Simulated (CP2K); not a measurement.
# TcHO3 (TcO3H) at GFN1-xTB, part 2 of 2

CP2K 2026.2. Earlier steps stand in the parts before.

### 3 The distorted shape at the same level

The input, cp2k_ase.py:

```python
import numpy as np
from ase import Atoms
from ase.calculators.cp2k import CP2K

atoms = Atoms(['Tc', 'O', 'O', 'O', 'H'],
              positions=[(0.147811, 0.208271, 0.161822),
                         (-0.143230, 0.025159, 1.564969),
                         (1.688673, -0.175219, -0.578589),
                         (-0.909778, 1.334987, -0.532883),
                         (-0.709657, -1.082499, -0.523198)])
atoms.set_cell([14.6, 14.4, 14.1])
atoms.center()
template = """
&FORCE_EVAL
  METHOD Quickstep
  &DFT
    # Quickstep
    &QS
      METHOD XTB
      EPS_DEFAULT 1.0E-10
      &XTB
        GFN_TYPE TBLITE
        &TBLITE
          METHOD GFN1
        &END TBLITE
        CHECK_ATOMIC_CHARGES F
      &END XTB
    &END QS
    # cluster boundary conditions
    &POISSON
      PERIODIC NONE
      POISSON_SOLVER ANALYTIC
    &END POISSON
    &SCF
      SCF_GUESS ATOMIC
      EPS_SCF 1.0E-06
      MAX_SCF 150
      ADDED_MOS 8
      &DIAGONALIZATION
        ALGORITHM STANDARD
      &END DIAGONALIZATION
      &MIXING
        METHOD DIRECT_P_MIXING
        ALPHA 0.4
      &END MIXING
    &END SCF
    &PRINT
      &MOMENTS
        PERIODIC F
        REFERENCE COM
        MAX_MOMENT 1
      &END MOMENTS
      &MO ON
        ENERGIES T
        OCCUPATION_NUMBERS T
        NDIGITS 6
        &EACH
          QS_SCF 0
        &END EACH
        ADD_LAST NUMERIC
      &END MO
      &HIRSHFELD OFF
      &END HIRSHFELD
    &END PRINT
  &END DFT
  &SUBSYS
  &END SUBSYS
&END FORCE_EVAL
"""
calculator = CP2K(command="cp2k.psmp -s", label="calc", inp=template, basis_set=None, basis_set_file=None, potential_file=None, pseudo_potential=None, xc=None, cutoff=None, max_scf=None, charge=None, uks=False,
            force_eval_method=None, print_level="LOW", poisson_solver=None, stress_tensor=False)
atoms.calc = calculator
print("E / eV:", round(atoms.get_potential_energy(), 6))
forces = atoms.get_forces()
print(np.array2string(forces, precision=5, suppress_small=True))
print("largest force / (eV/A): %.4f" % np.linalg.norm(forces, axis=1).max())
```

Started as:

```sh
$ OMP_NUM_THREADS=1 python cp2k_ase.py
```

The log of the run:

```text
E / eV: -458.799279
[[  4.19403   2.05432 -21.59031]
 [ -3.18151  -2.44983  17.66488]
 [ -4.14405   1.26985   2.15059]
 [  2.34362  -1.87875   1.07125]
 [  0.78791   1.00442   0.70359]]
largest force / (eV/A): 22.0896
```

calc.out:

```text
CP2K| version string:                                       CP2K version 2026.2
 CP2K| Input file name                                                  calc.inp

 GLOBAL| Basis set file name                                           BASIS_SET
 GLOBAL| Potential file name                                           POTENTIAL
 GLOBAL| Coordinate file name                                      __STD_INPUT__
 GLOBAL| Method name                                                        CP2K
 GLOBAL| Project name                                                       calc
 GLOBAL| Run type                                                   ENERGY_FORCE
 GLOBAL| FFT library                                                       FFTW3
 GLOBAL| Diagonalization library                                       ScaLAPACK
 GLOBAL| Global print level                                                  LOW
 GLOBAL| Total number of message passing processes                             1
 GLOBAL| Number of threads for this process                                    1
 GLOBAL| CPU model name                                                  UNKNOWN

 GENERATE|  Preliminary Number of Bonds generated:                             0
 GENERATE|  Achieved consistency in connectivity generation.

 *** WARNING in qs_kind_types.F:2330 :: Information provided in the input ***
 *** file regarding BASIS for KIND <Tc> will be ignored!                  ***

 *** WARNING in qs_kind_types.F:2330 :: Information provided in the input ***
 *** file regarding BASIS for KIND <O> will be ignored!                   ***

 *** WARNING in qs_kind_types.F:2330 :: Information provided in the input ***
 *** file regarding BASIS for KIND <H> will be ignored!                   ***

                  #####   #####        #     #   #     #       #
                 #     # #     #      #    ##### #     #   # #####  ####
                 #     # #           #       #   ###   #       #   #    #
                 #     #  #####     #        #   #  #  #   #   #   ######
                 #   # #       #   #         #   #   # #   #   #   #
                 #    #  #     #  #          #   #  #  # # #   #    #   #
                  #### #  #####  #           #   ###   ##  #   #     ###

                                   GFN1-xTB
                                 Version 0.0

 TOTAL NUMBERS AND MAXIMUM NUMBERS

  Total number of            - Atomic kinds:                                   3
                             - Atoms:                                          5
                             - Shell sets:                                    11
                             - Shells:                                        11
                             - Primitive Cartesian functions:                 63
                             - Cartesian basis functions:                     24
                             - Spherical basis functions:                     23

  Maximum angular momentum of the orbital basis functions:                     2

 SCF PARAMETERS         Density guess:                                    ATOMIC
                        --------------------------------------------------------
                        max_scf:                                             150
                        max_scf_history:                                       0
                        max_diis:                                              4
                        --------------------------------------------------------
                        eps_scf:                                        1.00E-06
                        eps_scf_history:                                0.00E+00
                        eps_diis:                                       1.00E-01
                        eps_eigval:                                     1.00E-05
                        --------------------------------------------------------
                        level_shift [a.u.]:                             0.000000
                        added MOs                                        10    0
                        --------------------------------------------------------
                        Mixing method:                           DIRECT_P_MIXING
                        --------------------------------------------------------
                        Smear method:                                FERMI_DIRAC
                        Electronic temperature [K]:                        300.0
                        Electronic temperature [a.u.]:                  9.50E-04
                        Accuracy threshold:                             1.00E-06
                        --------------------------------------------------------
                        No outer SCF

 Extrapolation method: initial_guess

 Number of electrons:                                                         26
 Number of occupied orbitals:                                                 13
 Number of molecular orbitals:                                                23

 Number of orbital functions:                                                 23
 Number of independent orbital functions:                                     23

 SCF WAVEFUNCTION OPTIMIZATION

  Step     Update method      Time    Convergence         Total energy    Change
  ------------------------------------------------------------------------------
     1 TBLite/Diag 0.40E+00    0.0     2.57722036       -24.9328341229 -2.49E+01
     2 TBLite/Diag 0.40E+00    0.0     2.58415942       -13.0145562066  1.19E+01
     3 TBLite/Diag 0.40E+00    0.0     0.37155313       -14.1985147754 -1.18E+00
     4 TBLite/Diag 0.40E+00    0.0     1.40092231       -15.6624570146 -1.46E+00
     5 TBLite/Diag 0.40E+00    0.0     0.18069189       -15.5457345835  1.17E-01
     6 TBLite/Diag 0.40E+00    0.0     0.64597870       -15.9151354275 -3.69E-01
     7 TBLite/Diag 0.40E+00    0.0     0.32571369       -16.1237086979 -2.09E-01
     8 TBLite/Diag 0.40E+00    0.0     0.30613572       -16.5022579185 -3.79E-01
     9 TBLite/Diag 0.40E+00    0.0     0.07296477       -16.6224147831 -1.20E-01
    10 TBLite/Diag 0.40E+00    0.0     0.24786898       -16.7217107929 -9.93E-02
    11 TBLite/Diag 0.40E+00    0.0     0.05480387       -16.7856224906 -6.39E-02
    12 TBLite/Diag 0.40E+00    0.0     0.08544234       -16.8479507081 -6.23E-02
    13 TBLite/Diag 0.40E+00    0.0     0.13263820       -16.8641381133 -1.62E-02
    14 TBLite/Diag 0.40E+00    0.0     0.02404285       -16.8582962655  5.84E-03
    15 TBLite/Diag 0.40E+00    0.0     0.01181768       -16.8537325703  4.56E-03
    16 TBLite/Diag 0.40E+00    0.0     0.02360274       -16.8607077371 -6.98E-03
    17 TBLite/Diag 0.40E+00    0.0     0.00105207       -16.8609536972 -2.46E-04
    18 TBLite/Diag 0.40E+00    0.0     0.00111569       -16.8606785415  2.75E-04
    19 TBLite/Diag 0.40E+00    0.0     0.00048445       -16.8605435069  1.35E-04
    20 TBLite/Diag 0.40E+00    0.0     0.00003800       -16.8605563209 -1.28E-05
    21 TBLite/Diag 0.40E+00    0.0     0.00001747       -16.8605579739 -1.65E-06
    22 TBLite/Diag 0.40E+00    0.0     0.00001675       -16.8605620811 -4.11E-06
    23 TBLite/Diag 0.40E+00    0.0     0.00000607       -16.8605635759 -1.49E-06
    24 TBLite/Diag 0.40E+00    0.0     0.00000105       -16.8605638902 -3.14E-07
    25 TBLite/Diag 0.40E+00    0.0     0.00000033       -16.8605639815 -9.13E-08

  *** SCF run converged in    25 steps ***

  Core Hamiltonian energy:                                    -17.17126847286723
  Repulsive potential energy:                                   0.15857517487652
  Electrostatic energy:                                         0.15359964348499
  Self-consistent dispersion energy:                            0.00000000000000
  Non-self consistent dispersion energy:                       -0.00147032700021
  Correction for halogen bonding:                               0.00000000000000
  Electronic entropic energy:                                  -0.00000000000000
  Fermi energy:                                                -0.51420225479276

  Total energy:                                               -16.86056398150594
  Total energy (extrapolated to T->0):                        -16.86056398150594

 TB_DIPOLE| Dipole type                                             non-periodic
 TB_DIPOLE| Ref. Point [Bohr]      13.36681787      13.85957229      12.68091403
 TB_DIPOLE| Moment [a.u.]          -0.46093046      -0.73372078      -0.10340867
 TB_DIPOLE| Moment [Debye]         -1.17156826      -1.86493202      -0.26283861
 TB_DIPOLE| Derivative [a.u.]       0.00000000       0.00000000       0.00000000

 MO| EIGENVALUES AND OCCUPATION NUMBERS
 MO|
 MO|  Index      Eigenvalue [a.u.]        Eigenvalue [eV]             Occupation
 MO|      1              -0.865849             -23.560947               2.000000
 MO|      2              -0.826926             -22.501793               2.000000
 MO|      3              -0.811439             -22.080373               2.000000
 MO|      4              -0.684793             -18.634154               2.000000
 MO|      5              -0.678879             -18.473250               2.000000
 MO|      6              -0.655638             -17.840830               2.000000
 MO|      7              -0.642753             -17.490187               2.000000
 MO|      8              -0.637076             -17.335722               2.000000
 MO|      9              -0.616424             -16.773748               2.000000
 MO|     10              -0.601696             -16.372972               2.000000
 MO|     11              -0.599385             -16.310092               2.000000
 MO|     12              -0.592398             -16.119962               2.000000
 MO|     13              -0.579767             -15.776274               2.000000
 MO|     14              -0.481276             -13.096192               0.000000
 MO|     15              -0.450649             -12.262787               0.000000
 MO|     16              -0.389373             -10.595390               0.000000
 MO|     17              -0.345800              -9.409694               0.000000
 MO|     18              -0.298901              -8.133521               0.000000
 MO|     19              -0.157686              -4.290853               0.000000
 MO|     20               0.021570               0.586956               0.000000
 MO|     21               0.039849               1.084340               0.000000
 MO|     22               0.137707               3.747200               0.000000
 MO|     23               0.752998              20.490116               0.000000
 MO| Sum:                                                              26.000000
 MO| E(Fermi):           -0.514202 a.u.        -13.992155 eV
 MO| Band gap:            0.098491 a.u.          2.680082 eV

 ENERGY| Total FORCE_EVAL ( QS ) energy [hartree]            -16.860563981505937

 -------------------------------------------------------------------------------
 -                                                                             -
 -                                T I M I N G                                  -
 -                                                                             -
 -------------------------------------------------------------------------------
 SUBROUTINE                       CALLS  ASD         SELF TIME        TOTAL TIME
                                MAXIMUM       AVERAGE  MAXIMUM  AVERAGE  MAXIMUM
 CP2K                                 1  1.0    0.060    0.060    0.126    0.126
 qs_forces                            1  2.0    0.000    0.000    0.050    0.050
 qs_energies                          1  3.0    0.000    0.000    0.047    0.047
 scf_env_do_scf                       1  4.0    0.000    0.000    0.042    0.042
 scf_env_do_scf_inner_loop           25  5.0    0.002    0.002    0.042    0.042
 qs_scf_new_mos                      25  6.0    0.000    0.000    0.035    0.035
 cp_dbcsr_plus_fm_fm_t               27  7.9    0.000    0.000    0.022    0.022
 calculate_dm_sparse                 26  7.0    0.000    0.000    0.021    0.021
 dbcsr_multiply_generic              27  8.9    0.001    0.001    0.017    0.017
 make_m2s                            54  9.9    0.001    0.001    0.009    0.009
 read_input                           1  2.0    0.005    0.005    0.008    0.008
 copy_dbcsr_to_fm                    51  7.4    0.000    0.000    0.007    0.007
 qs_diis_b_step                      24  7.0    0.000    0.000    0.006    0.006
 qs_init_subsys                       1  2.0    0.002    0.002    0.006    0.006
 dbcsr_complete_redistribute        105  9.2    0.003    0.003    0.006    0.006
 -------------------------------------------------------------------------------

 -------------------------------------------------------------------------------
```

It took 1.2 s on 1 thread of Arm Neoverse N1, shared host; peak memory 0.14 GiB.

### 4 Outcome

What follows sums up all 2 parts.

At GFN1-xTB:

```
                                                  quantity         value
                                 first shape: total energy  -16.93071 Eh
    first shape: dipole moment (from atomic charges alone)        2.12 D
                                  first shape: HOMO energy     -16.11 eV
                                  first shape: LUMO energy     -12.66 eV
                                first shape: HOMO–LUMO gap       3.45 eV
                             distorted shape: total energy  -16.86056 Eh
distorted shape: dipole moment (from atomic charges alone)        2.22 D
                              distorted shape: HOMO energy     -15.78 eV
                              distorted shape: LUMO energy     -13.10 eV
                            distorted shape: HOMO–LUMO gap       2.68 eV
                    energy change with the atoms displaced      1.909 eV
```

**Reading.** With the atoms displaced the energy rises by 1.91 eV (44 kcal/mol). The first shape isn't relaxed at this level, so the change isn't measured from a minimum. The dipole (first shape) comes from point charges on the atoms alone, without atomic dipoles, so it is partial. The dipole (distorted shape) comes from point charges on the atoms alone, without atomic dipoles, so it is partial.
